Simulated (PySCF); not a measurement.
**[Ra(H2S)2]2+: forces at shaken geometries**

How stiff is [Ra(H2S)2]2+? Its atoms are displaced at random by several amounts. The structure is generated, not taken from experiment.

Program: PySCF 2.14.0. Level of theory: B3LYP, Ra CRENBL with ECP78, S def2-SVP, H def2-SVP; scalar-relativistic core potentials, no spin–orbit coupling. These are calculated values, not measurements.

3 further runs of the same task are left out: 2 for a known fault of the program, 1 that didn't finish.

### 1 Where the work starts

7 atoms, charge 2, spin multiplicity 1.

Bond lengths: Ra1–S2 3.402 Å, Ra1–S5 3.402 Å, S2–H3 1.357 Å, S2–H4 1.357 Å, S5–H6 1.357 Å, S5–H7 1.357 Å. Angles: S2–Ra1–S5 180.0°, Ra1–S2–H3 110.0°, Ra1–S2–H4 110.0°, H3–S2–H4 94.5°, Ra1–S5–H6 110.0°, Ra1–S5–H7 110.0°, H6–S5–H7 94.5°.

Geometry (Å):

```xyz
7
charge 2, multiplicity 1
Ra    0.00000    0.00000    0.00000
S     0.00000   -0.01727    3.40196
H     0.99667    0.77541    3.87005
H    -0.99667    0.77541    3.87005
S     0.00000    0.01727   -3.40196
H     0.99667   -0.77541   -3.87005
H    -0.99667   -0.77541   -3.87005
```

Formal oxidation states: Ra +2. An earlier session relaxed this geometry at B3LYP, Ra CRENBL with ECP78, S def2-SVP, H def2-SVP (singlet, point group C2h).

Its energy there is -822.160466 Eh.

### 2 Atoms moved at random, σ = 0.1 Å

Input file run.py (the lines that set the calculation):

```python
mol = gto.M(atom='''
Ra     0.02247    -0.12389    -0.06180
S     -0.00899     0.08089     3.45095
H      0.96493     0.80623     3.85909
H     -0.91265     0.72065     3.84713
S      0.09038     0.10362    -3.48355
H      0.93201    -0.93707    -3.82590
H     -1.08814    -0.65043    -3.78593''',
    basis={'Ra': 'CRENBL', 'S': 'def2-SVP', 'H': 'def2-SVP'},
    ecp={'Ra': 'CRENBL'},
    charge=2, spin=0)
mf = dft.RKS(mol, xc='B3LYP')
mf.grids.atom_grid = (50, 194)
mf = mf.density_fit()  # fitting sets: Ra AutoAux, S def2-universal-JKFIT, H def2-universal-JKFIT
mf.conv_tol = 1e-08; mf.max_cycle = 55
mf.kernel(dm0)  # dm0: the density of the relaxed state
```

The run is started by

```sh
$ OMP_NUM_THREADS=2 python run.py
```

Standard output:

```text
init E= -822.157949073447
  HOMO = -0.536233190718832  LUMO = -0.38266026591393  gap/eV = 4.17893
cycle= 1 E= -822.128663155428  delta_E= 0.0293  |g|= 0.0937  |ddm|= 0.624
  HOMO = -0.560281451810368  LUMO = -0.381326118641001  gap/eV = 4.86962
cycle= 2 E= -822.130508785316  delta_E= -0.00185  |g|= 0.0739  |ddm|= 0.776
  HOMO = -0.563487930275326  LUMO = -0.381544890079852  gap/eV = 4.95092
cycle= 3 E= -822.132272757386  delta_E= -0.00176  |g|= 0.0073  |ddm|= 0.249
  HOMO = -0.563038646370388  LUMO = -0.381659952020788  gap/eV = 4.93557
cycle= 4 E= -822.132287169382  delta_E= -1.44e-05  |g|= 0.00276  |ddm|= 0.0219
  HOMO = -0.562873391601732  LUMO = -0.381668377877479  gap/eV = 4.93084
cycle= 5 E= -822.1322896618  delta_E= -2.49e-06  |g|= 0.000487  |ddm|= 0.00876
  HOMO = -0.56281311538227  LUMO = -0.381666592990695  gap/eV = 4.92925
cycle= 6 E= -822.132289733173  delta_E= -7.14e-08  |g|= 0.000125  |ddm|= 0.00148
  HOMO = -0.562835529647679  LUMO = -0.381664694794223  gap/eV = 4.92991
cycle= 7 E= -822.132289738281  delta_E= -5.11e-09  |g|= 2.03e-05  |ddm|= 0.00052
  HOMO = -0.562832618650766  LUMO = -0.381664941393877  gap/eV = 4.92982
Extra cycle  E= -822.132289738321  delta_E= -3.96e-11  |g|= 1.73e-05  |ddm|= 0.000137
converged SCF energy = -822.132289738321
```

Wall time 4 s (2 threads of Intel Xeon Platinum 8259CL at 2.50GHz (Skylake/Cascade Lake), shared host).

Result: E = -822.132290 Eh (+0.767 eV from the relaxed state), HOMO -15.32 eV, LUMO -10.39 eV, Mulliken charge on Ra1 +1.60 e, largest force component 5.682 eV/Å. 

| atom | Fx | Fy | Fz (eV/Å) |
| --- | --- | --- | --- |
| Ra1 | 0.012 | 0.052 | 0.161 |
| S2 | 4.010 | -5.682 | -3.611 |
| H3 | 1.563 | 1.440 | 0.828 |
| H4 | -5.562 | 4.235 | 2.594 |
| S5 | -0.966 | -1.339 | -0.268 |
| H6 | -0.324 | 0.449 | 0.074 |
| H7 | 1.267 | 0.846 | 0.222 |

### 3 Atoms moved at random, σ = 0.15 Å

Input file run.py (the lines that set the calculation):

```python
mol = gto.M(atom='''
Ra    -0.04803    -0.37280     0.03637
S     -0.04312     0.27049     3.40994
H      1.04151     0.74679     3.65650
H     -1.05641     0.83254     4.07338
S     -0.22748     0.05992    -3.39581
H      1.15367    -0.80141    -3.98682
H     -0.82013    -0.73553    -3.79356''',
    basis={'Ra': 'CRENBL', 'S': 'def2-SVP', 'H': 'def2-SVP'},
    ecp={'Ra': 'CRENBL'},
    charge=2, spin=0)
mf = dft.RKS(mol, xc='B3LYP')
mf.grids.atom_grid = (50, 194)
mf = mf.density_fit()  # fitting sets: Ra AutoAux, S def2-universal-JKFIT, H def2-universal-JKFIT
mf.conv_tol = 1e-08; mf.max_cycle = 55
mf.kernel(dm0)  # dm0: the density of the relaxed state
```

The run is started by

```sh
$ OMP_NUM_THREADS=2 python run.py
```

Standard output:

```text
init E= -822.024616568882
  HOMO = -0.571329822427964  LUMO = -0.403966823859705  gap/eV = 4.55418
cycle= 1 E= -822.023751943263  delta_E= 0.000865  |g|= 0.157  |ddm|= 0.802
  HOMO = -0.560886224467859  LUMO = -0.380511104442037  gap/eV = 4.90826
cycle= 2 E= -822.02678979632  delta_E= -0.00304  |g|= 0.131  |ddm|= 0.601
  HOMO = -0.561428478387235  LUMO = -0.380040915337197  gap/eV = 4.93581
cycle= 3 E= -822.033016953853  delta_E= -0.00623  |g|= 0.0221  |ddm|= 0.195
  HOMO = -0.56206071277165  LUMO = -0.380469589209591  gap/eV = 4.94135
cycle= 4 E= -822.033186352429  delta_E= -0.000169  |g|= 0.00329  |ddm|= 0.0677
  HOMO = -0.561809248832015  LUMO = -0.380591264903529  gap/eV = 4.93119
cycle= 5 E= -822.033190447239  delta_E= -4.09e-06  |g|= 0.000792  |ddm|= 0.0122
  HOMO = -0.561878858897305  LUMO = -0.380557212089696  gap/eV = 4.93401
cycle= 6 E= -822.033190658504  delta_E= -2.11e-07  |g|= 0.000133  |ddm|= 0.00372
  HOMO = -0.561870915525349  LUMO = -0.380559839665106  gap/eV = 4.93373
cycle= 7 E= -822.033190664718  delta_E= -6.21e-09  |g|= 2.97e-05  |ddm|= 0.000557
  HOMO = -0.561876187073152  LUMO = -0.380559177654189  gap/eV = 4.93389
Extra cycle  E= -822.033190664736  delta_E= -1.75e-11  |g|= 2.99e-05  |ddm|= 0.000105
converged SCF energy = -822.033190664736
```

It took 3.9 s on 2 threads of Intel Xeon Platinum 8259CL at 2.50GHz (Skylake/Cascade Lake), shared host.

Read off: E = -822.033191 Eh (+3.463 eV from the relaxed state), HOMO -15.29 eV, LUMO -10.36 eV, Mulliken charge on Ra1 +1.61 e, largest force component 12.362 eV/Å. 

| atom | Fx | Fy | Fz (eV/Å) |
| --- | --- | --- | --- |
| Ra1 | -0.078 | 0.037 | 0.055 |
| S2 | -4.547 | -3.697 | -2.651 |
| H3 | 4.337 | 2.852 | 1.898 |
| H4 | 0.271 | 0.822 | 0.575 |
| S5 | 12.362 | 9.939 | 4.756 |
| H6 | -2.943 | 2.086 | 1.362 |
| H7 | -9.402 | -12.039 | -5.995 |

### 4 Atoms moved at random, σ = 0.03 Å

Input file run.py (the lines that set the calculation):

```python
mol = gto.M(atom='''
Ra    -0.02098     0.00950    -0.03340
S     -0.01908    -0.03527     3.39773
H      1.00037     0.75562     3.87820
H     -1.03219     0.82237     3.90975
S      0.01140     0.02238    -3.37296
H      1.06262    -0.78281    -3.91489
H     -1.00214    -0.79179    -3.86442''',
    basis={'Ra': 'CRENBL', 'S': 'def2-SVP', 'H': 'def2-SVP'},
    ecp={'Ra': 'CRENBL'},
    charge=2, spin=0)
mf = dft.RKS(mol, xc='B3LYP')
mf.grids.atom_grid = (50, 194)
mf = mf.density_fit()  # fitting sets: Ra AutoAux, S def2-universal-JKFIT, H def2-universal-JKFIT
mf.conv_tol = 1e-08; mf.max_cycle = 55
mf.kernel(dm0)  # dm0: the density of the relaxed state
```

The run is started by

```sh
$ OMP_NUM_THREADS=2 python run.py
```

Standard output:

```text
init E= -822.070476198322
  HOMO = -0.583872192170631  LUMO = -0.391585657283334  gap/eV = 5.23238
cycle= 1 E= -822.154850466703  delta_E= -0.0844  |g|= 0.043  |ddm|= 0.288
  HOMO = -0.557198893776006  LUMO = -0.379993029667497  gap/eV = 4.82202
cycle= 2 E= -822.155107864313  delta_E= -0.000257  |g|= 0.0355  |ddm|= 0.471
  HOMO = -0.562371624235376  LUMO = -0.379002521761269  gap/eV = 4.98973
cycle= 3 E= -822.155511447472  delta_E= -0.000404  |g|= 0.00294  |ddm|= 0.21
  HOMO = -0.562185162008398  LUMO = -0.379036174475755  gap/eV = 4.98374
cycle= 4 E= -822.155513989469  delta_E= -2.54e-06  |g|= 0.0009  |ddm|= 0.00589
  HOMO = -0.562337722164807  LUMO = -0.379091963677802  gap/eV = 4.98637
cycle= 5 E= -822.155514259646  delta_E= -2.7e-07  |g|= 0.000115  |ddm|= 0.00152
  HOMO = -0.562334389346452  LUMO = -0.379084444276378  gap/eV = 4.98648
cycle= 6 E= -822.155514264264  delta_E= -4.62e-09  |g|= 2.81e-05  |ddm|= 0.000289
  HOMO = -0.562336294391805  LUMO = -0.379085886677231  gap/eV = 4.98650
Extra cycle  E= -822.155514264412  delta_E= -1.48e-10  |g|= 2.17e-05  |ddm|= 9.12e-05
converged SCF energy = -822.155514264412
```

It took 3.9 s on 2 threads of Intel Xeon Platinum 8259CL at 2.50GHz (Skylake/Cascade Lake), shared host.

It gives: E = -822.155514 Eh (+0.135 eV from the relaxed state), HOMO -15.30 eV, LUMO -10.32 eV, Mulliken charge on Ra1 +1.61 e, largest force component 1.309 eV/Å. 

| atom | Fx | Fy | Fz (eV/Å) |
| --- | --- | --- | --- |
| Ra1 | 0.004 | 0.000 | 0.165 |
| S2 | -0.647 | 1.169 | 0.680 |
| H3 | -0.320 | -0.301 | -0.192 |
| H4 | 0.971 | -0.875 | -0.543 |
| S5 | 0.569 | -1.309 | -0.994 |
| H6 | -1.133 | 0.869 | 0.615 |
| H7 | 0.556 | 0.447 | 0.268 |

### 5 Results

| σ (Å) | energy rise (eV) | harmonic estimate −½ F·u (eV) | largest force component (eV/Å) |
| --- | --- | --- | --- |
| 0.1 | 0.767 | 0.890 | 5.68 |
| 0.15 | 3.463 | 3.337 | 12.36 |
| 0.03 | 0.135 | 0.129 | 1.31 |

Every displacement raises the energy. For a harmonic well the rise equals −½ F·u; the two differ by at most 16 % here (a move with σ = 0.1 Å), from anharmonicity, the grid and the small forces left at the relaxed point. The bases are small and lack diffuse functions. Spin–orbit coupling is left out.
